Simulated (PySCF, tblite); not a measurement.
# CH3BF3N2−, an ion with solvent molecules: infrared bands, NMR shifts, interaction energy, spin-spin couplings and electronic excitations

Aim: the infrared bands, NMR shifts, interaction energy, spin-spin couplings and electronic excitations of `N#C[B-](F)(F)F` with `N`.

Programs: tblite 0.8.0 and PySCF 2.14.0. All values are calculated, for the isolated system unless a continuum is named. Atoms count from 0, parts from 1.

## (1) The system as given

10 atoms, charge -1, multiplicity 1; geometry: rigid parts in contact. Parts: 1 = atoms 0–5, `N#C[B-](F)(F)F`, charge -1; 2 = atoms 6–9, `N`, charge 0.

## (2) Docking the parts with GFN1-xTB

Job settings and geometry (Å):

```
{"job": {"kind": "dock", "xc": "GFN1-xTB", "basis": "xTB"}, "charge": -1, "multiplicity": 1, "parts": [{"atoms": "0-5", "charge": -1, "multiplicity": 1}, {"atoms": "6-9", "charge": 0, "multiplicity": 1}]}
N      2.262464     0.001349     0.037904
C      1.107919     0.000358     0.018743
B     -0.484774    -0.000262    -0.008153
F     -0.945821    -0.958255    -0.939880
F     -0.983259    -0.321486     1.275182
F     -0.956528     1.278296    -0.383796
N      1.137336    -1.493009     3.106751
H      0.209540    -1.418857     2.717507
H      1.734432    -0.819992     2.650376
H      1.492952    -2.418856     2.921887
```

With the program's defaults for keys left out, this is: GFN1-xTB search for minima from random contacts, gas phase.

On the command line:

```
$ OMP_NUM_THREADS=1 python cluster_run.py task.json out
```

This one command runs all jobs of the session in turn.

What it wrote:

```text
step      E/eV     max force
  0    -744.04561    0.377
  1    -744.04851    0.198
  2    -744.05060    0.358
  3    -744.05100    0.474
  4    -744.05273    0.092
  5    -744.05323    0.058
  6    -744.05351    0.067
  7    -744.05384    0.070
  8    -744.05462    0.102
  9    -744.05608    0.131
 10    -744.05819    0.175
 11    -744.05997    0.162
 12    -744.06093    0.092
 13    -744.06139    0.082
 14    -744.06215    0.098
 15    -744.06321    0.128
 16    -744.06446    0.115
 17    -744.06573    0.106
 18    -744.06720    0.113
 19    -744.06942    0.141
 20    -744.07271    0.185
 21    -744.07597    0.166
 22    -744.07767    0.106
 23    -744.07737    0.263
 24    -744.07868    0.062
 25    -744.07893    0.056
 26    -744.07924    0.027
 27    -744.07930    0.024
 28    -744.07936    0.026
 29    -744.07940    0.026
 30    -744.07948    0.029
 31    -744.07962    0.045
 32    -744.07986    0.064
 33    -744.08019    0.069
 34    -744.08054    0.060
 35    -744.08080    0.042
 36    -744.08099    0.047
 37    -744.08115    0.041
 38    -744.08127    0.030
 39    -744.08131    0.017
 40    -744.08133    0.017
 41    -744.08134    0.015
 42    -744.08137    0.018
 43    -744.08141    0.023
 44    -744.08147    0.027
 45    -744.08156    0.030
 46    -744.08165    0.028
 47    -744.08175    0.026
 48    -744.08187    0.028
 49    -744.08197    0.028
 50    -744.08203    0.023
 51    -744.08206    0.017
 52    -744.08209    0.015

distinct minima (kcal/mol above the one taken): 0.00 0.27 0.45
by PBE0-D3(BJ)/def2-SVP single points: 0.00 1.46 1.91
binding energy -5.866 kcal/mol
```

Relaxation path:

```
step  energy from step 0 (eV)  largest force (eV/Å)
   0                   0.0000                0.3774
   2                  -0.0050                0.3580
   4                  -0.0071                0.0915
   6                  -0.0079                0.0669
   8                  -0.0090                0.1020
  10                  -0.0126                0.1750
  12                  -0.0153                0.0917
  14                  -0.0165                0.0986
  16                  -0.0189                0.1145
  18                  -0.0216                0.1130
  20                  -0.0271                0.1846
  22                  -0.0321                0.1067
  24                  -0.0331                0.0624
  26                  -0.0336                0.0266
  28                  -0.0337                0.0257
  30                  -0.0339                0.0291
  32                  -0.0343                0.0636
  34                  -0.0349                0.0595
  36                  -0.0354                0.0472
  38                  -0.0357                0.0304
  40                  -0.0357                0.0172
  42                  -0.0358                0.0182
  44                  -0.0359                0.0275
  46                  -0.0360                0.0279
  48                  -0.0363                0.0276
  50                  -0.0364                0.0232
  52                  -0.0365                0.0145
```

Distances of close pairs at the start and the end, largest changes first:

```
 bond  before (Å)  after (Å)  change (Å)
B2–F4       1.414      1.420      +0.007
N6–H7       1.009      1.014      +0.005
N6–H8       1.009      1.014      +0.005
B2–F5       1.414      1.409      -0.005
B2–F3       1.414      1.409      -0.004
N6–H9       1.009      1.012      +0.003
N0–C1       1.155      1.155      +0.000
C1–B2       1.593      1.593      -0.000
```

Contacts between the parts in the structure taken on (a selection, picked against the atoms' radii; other short pairs can be missing):

```
  atoms  distance (Å)  kind (by distance and angle)  angle (°)
H7···F4          2.11                 hydrogen bond        145
H8···N0          2.38                 hydrogen bond        139
```

Minima and a leading contact of each: 0.00 kcal/mol, H7···F4 2.11 Å (hydrogen bond); 0.27 kcal/mol, H9···N0 2.00 Å (hydrogen bond); 0.45 kcal/mol, H7···N0 1.97 Å (hydrogen bond).

## (3) Harmonic vibrations: GFN1-xTB

Job settings and geometry (Å):

```
{"job": {"kind": "ir", "xc": "GFN1-xTB", "basis": "xTB"}, "charge": -1, "multiplicity": 1, "parts": [{"atoms": "0-5", "charge": -1, "multiplicity": 1}, {"atoms": "6-9", "charge": 0, "multiplicity": 1}]}
N      2.246820    -0.057653     0.303090
C      1.099951    -0.061340     0.165984
B     -0.486629    -0.079333     0.025548
F     -0.874463    -0.980079    -0.986647
F     -1.045354    -0.499452     1.261854
F     -0.963206     1.210499    -0.281848
N      1.204717    -1.434688     3.013320
H      0.291117    -1.047324     2.805020
H      1.870842    -0.855311     2.515326
H      1.230466    -2.346032     2.574876
```

Method: GFN1-xTB harmonic vibrations, gas phase.

What it wrote:

```text
mode    cm-1     km/mol
  1      15.3      0.43
  2      66.6      5.86
  3      91.4     34.77
  4     109.2      8.79
  5     153.8     13.51
  6     156.8     28.22
  7     190.9     43.12
  8     251.2     95.28
  9     351.4     14.99
 10     355.2     12.07
 11     401.7     15.86
 12     503.4      0.37
 13     504.4      1.03
 14     651.9      3.03
 15     935.3    409.03
 16     969.3    408.68
 17     973.1    408.82
 18    1185.0    404.77
 19    1629.1     61.10
 20    1631.2     81.64
 21    2327.3     20.89
 22    3423.4     37.55
 23    3515.6      1.53
 24    3527.2      6.62
```

Hardware: 1 thread of Arm Neoverse V2, shared host.

The strongest bands and the atoms that carry them:

```
cm⁻¹  km/mol                               atoms
 251    95.3                    H8 47 %, H7 47 %
 935   409.0                    B2 77 %, F4 18 %
 969   408.7                    B2 76 %, F3 14 %
 973   408.8                    B2 79 %, F5 10 %
1185   404.8  H7 30 %, H8 28 %, H9 26 %, N6 15 %
1631    81.6           H7 54 %, H8 29 %, H9 11 %
```

Strongest bands of the parts alone (cm⁻¹, km/mol): part 1: 954 (416), 954 (416), 969 (367); part 2: 1050 (377), 1611 (63), 1611 (63).

On forming the cluster at 298.15 K and 1 atm (harmonic, kcal/mol): zero-point energy +1.08, all enthalpy terms beyond the electronic energy +1.37, −TΔS +6.91.

## (4) NMR shieldings: PBE0/pcSseg-1

The job, as its differences from that of step 3:

```diff
@@ -1,2 +1,2 @@
-{"job": {"kind": "ir", "xc": "GFN1-xTB", "basis": "xTB"}, "charge": -1, "multiplicity": 1, "parts": [{"atoms": "0-5", "charge": -1, "multiplicity": 1}, {"atoms": "6-9", "charge": 0, "multiplicity": 1}]}
+{"job": {"kind": "nmr", "xc": "PBE0", "basis": "pcSseg-1"}, "charge": -1, "multiplicity": 1, "parts": [{"atoms": "0-5", "charge": -1, "multiplicity": 1}, {"atoms": "6-9", "charge": 0, "multiplicity": 1}]}
 N      2.246820    -0.057653     0.303090
```

With the program's defaults for keys left out, this is: GIAO PBE0/pcSseg-1 NMR shielding, non-relativistic, gas phase.

What it wrote:

```text
coarse grid: 9416 points
cycle   1  E = -473.3445152005  dE =  3.717e-01  |g| = 9.149e-01  |ddm| = 2.575e+00
cycle   2  E = -473.2078734407  dE =  1.366e-01  |g| = 1.322e+00  |ddm| = 1.235e+00
cycle   3  E = -473.4740404036  dE = -2.662e-01  |g| = 2.127e-01  |ddm| = 6.941e-01
cycle   4  E = -473.4831705067  dE = -9.130e-03  |g| = 6.131e-02  |ddm| = 1.461e-01
cycle   5  E = -473.4839128357  dE = -7.423e-04  |g| = 1.264e-02  |ddm| = 3.639e-02
cycle   6  E = -473.4839450797  dE = -3.224e-05  |g| = 3.144e-03  |ddm| = 1.056e-02
cycle   7  E = -473.4839468771  dE = -1.797e-06  |g| = 8.712e-04  |ddm| = 2.454e-03
final grid: 95328 points
cycle   8  E = -473.5289250922  dE = -3.995e-05  |g| = 7.308e-03  |ddm| = 1.840e-02
cycle   9  E = -473.5289195749  dE =  5.517e-06  |g| = 9.079e-03  |ddm| = 9.849e-03
cycle  10  E = -473.5289347904  dE = -1.522e-05  |g| = 1.331e-03  |ddm| = 5.485e-03
cycle  11  E = -473.5289350935  dE = -3.031e-07  |g| = 6.247e-04  |ddm| = 1.026e-03
cycle  12  E = -473.5289351750  dE = -8.148e-08  |g| = 8.633e-05  |ddm| = 3.690e-04
cycle  13  E = -473.5289351766  dE = -1.636e-09  |g| = 1.567e-05  |ddm| = 7.293e-05
cycle  14  E = -473.5289351766  dE = -4.479e-11  |g| = 6.739e-06  |ddm| = 1.321e-05
converged SCF energy = -473.5289351766

GIAO shielding tensors (ppm)
atom      isotropic    diamagn.    paramagn.     s11        s22        s33       span
  0 N      -36.134     343.279    -379.414   -207.345   -200.164    299.106    506.451
  1 C       45.063     264.476    -219.413    -80.546    -71.697    287.431    367.978
  2 B      106.877     187.566     -80.690     96.442    111.671    112.518     16.076
  3 F      328.005     472.809    -144.805    275.987    326.723    381.305    105.318
  4 F      326.041     473.158    -147.117    282.233    310.028    385.861    103.628
  5 F      327.979     472.794    -144.814    275.683    326.873    381.383    105.700
  6 N      249.184     318.825     -69.640    226.076    252.433    269.044     42.968
  7 H       30.154      33.246      -3.091     22.586     25.955     41.922     19.336
  8 H       30.680      33.333      -2.654     23.760     27.131     41.147     17.387
  9 H       32.111      33.343      -1.232     27.369     28.276     40.687     13.318

== part 1 alone, relaxed ==
coarse grid: 6496 points
cycle   1  E = -416.8827913853  dE =  4.319e-01  |g| = 8.478e-01  |ddm| = 2.143e+00
cycle   2  E = -416.7571515464  dE =  1.256e-01  |g| = 1.255e+00  |ddm| = 1.117e+00
cycle   3  E = -416.9872191395  dE = -2.301e-01  |g| = 2.036e-01  |ddm| = 6.285e-01
cycle   4  E = -416.9956856984  dE = -8.467e-03  |g| = 5.160e-02  |ddm| = 1.370e-01
cycle   5  E = -416.9962079060  dE = -5.222e-04  |g| = 1.081e-02  |ddm| = 3.173e-02
cycle   6  E = -416.9962342748  dE = -2.637e-05  |g| = 1.142e-03  |ddm| = 9.445e-03
cycle   7  E = -416.9962345685  dE = -2.938e-07  |g| = 3.020e-04  |ddm| = 1.184e-03
final grid: 68224 points
cycle   8  E = -417.0390408259  dE = -3.601e-05  |g| = 3.733e-03  |ddm| = 1.481e-02
cycle   9  E = -417.0390398770  dE =  9.489e-07  |g| = 4.370e-03  |ddm| = 4.413e-03
cycle  10  E = -417.0390425534  dE = -2.676e-06  |g| = 1.528e-03  |ddm| = 2.623e-03
cycle  11  E = -417.0390430278  dE = -4.744e-07  |g| = 3.916e-04  |ddm| = 9.948e-04
cycle  12  E = -417.0390430552  dE = -2.740e-08  |g| = 9.121e-05  |ddm| = 2.427e-04
cycle  13  E = -417.0390430568  dE = -1.560e-09  |g| = 1.262e-05  |ddm| = 6.328e-05
cycle  14  E = -417.0390430568  dE = -3.240e-11  |g| = 3.098e-06  |ddm| = 9.936e-06
converged SCF energy = -417.0390430568

GIAO shielding tensors (ppm)
atom      isotropic    diamagn.    paramagn.     s11        s22        s33       span
  0 N      -32.411     342.306    -374.717   -202.753   -202.710    308.231    510.984
  1 C       48.039     261.180    -213.140    -72.622    -72.618    289.358    361.980
  2 B      106.789     186.017     -79.228     96.898    111.730    111.739     14.841
  3 F      328.084     472.003    -143.919    274.328    325.592    384.332    110.004
  4 F      328.083     472.004    -143.921    274.300    325.596    384.354    110.054
  5 F      328.077     472.002    -143.925    274.364    325.549    384.319    109.955

== part 2 alone, relaxed ==
coarse grid: 2928 points
cycle   1  E = -56.4468814916  dE = -7.667e-02  |g| = 3.744e-01  |ddm| = 1.423e+00
cycle   2  E = -56.4333428603  dE =  1.354e-02  |g| = 4.594e-01  |ddm| = 4.914e-01
cycle   3  E = -56.4769056419  dE = -4.356e-02  |g| = 1.725e-02  |ddm| = 2.692e-01
cycle   4  E = -56.4769593005  dE = -5.366e-05  |g| = 2.258e-03  |ddm| = 1.070e-02
cycle   5  E = -56.4769602030  dE = -9.025e-07  |g| = 1.534e-04  |ddm| = 1.331e-03
final grid: 27112 points
cycle   6  E = -56.4789582733  dE = -4.704e-06  |g| = 5.619e-03  |ddm| = 7.751e-03
cycle   7  E = -56.4789545720  dE =  3.701e-06  |g| = 7.133e-03  |ddm| = 6.973e-03
cycle   8  E = -56.4789646341  dE = -1.006e-05  |g| = 5.445e-05  |ddm| = 3.867e-03
cycle   9  E = -56.4789646349  dE = -8.300e-10  |g| = 1.405e-05  |ddm| = 5.215e-05
converged SCF energy = -56.4789646349

GIAO shielding tensors (ppm)
atom      isotropic    diamagn.    paramagn.     s11        s22        s33       span
  0 N      269.107     312.654     -43.546    227.589    289.865    289.868     62.279
  1 H       31.786      30.922       0.864     25.937     26.720     42.703     16.766
  2 H       31.788      30.924       0.864     25.938     26.721     42.705     16.767
  3 H       31.786      30.922       0.864     25.937     26.720     42.702     16.766
```

Wall time 18 s (1 thread of Arm Neoverse V2, shared host); peak memory 0.62 GiB.

No reference compound was run at this level, so shieldings alone are listed.

```
atoms             environment  σ (ppm)
   C1   carbon bonded to B, N     45.1
   H7  hydrogen on a nitrogen    30.15
   H8  hydrogen on a nitrogen    30.68
   H9  hydrogen on a nitrogen    32.11
   N0    nitrogen bonded to C    -36.1
   N6  nitrogen bonded to 3 H    249.2
   B2  boron bonded to C, 3 F    106.9
   F4    fluorine bonded to B    326.0
   F5    fluorine bonded to B    328.0
   F3    fluorine bonded to B    328.0
```

The run also stored atomic charges by several schemes (e):

```
atoms  Mulliken    IAO  Hirshfeld  ESP fit
   N0     -0.36  -0.33      -0.29    -0.55
   C1     -0.12   0.01      -0.02     0.19
   B2      0.75   0.64       0.17     0.60
   F3     -0.41  -0.43      -0.26    -0.41
   F4     -0.42  -0.43      -0.23    -0.42
   F5     -0.41  -0.43      -0.26    -0.40
   N6     -0.52  -0.77      -0.36    -1.23
```

Mayer bond orders: N0–C1 2.92, C1–B2 0.76, B2–F3 0.94, B2–F4 0.87, B2–F5 0.94.

What binding changes (parts relaxed alone, same level, their own basis):

```
atom  σ alone (ppm)  σ in the cluster  shift on binding (ppm)
  N6         269.11            249.18                  +19.92
  N0         -32.41            -36.13                   +3.72
  C1          48.04             45.06                   +2.98
  F4         328.08            326.04                   +2.04
  F5         328.08            327.98                   +0.10
  H7          31.79             30.15                   +1.63
  H8          31.79             30.68                   +1.11
  H9          31.79             32.11                   -0.32
```

(Part 1 of 4 ends here.)
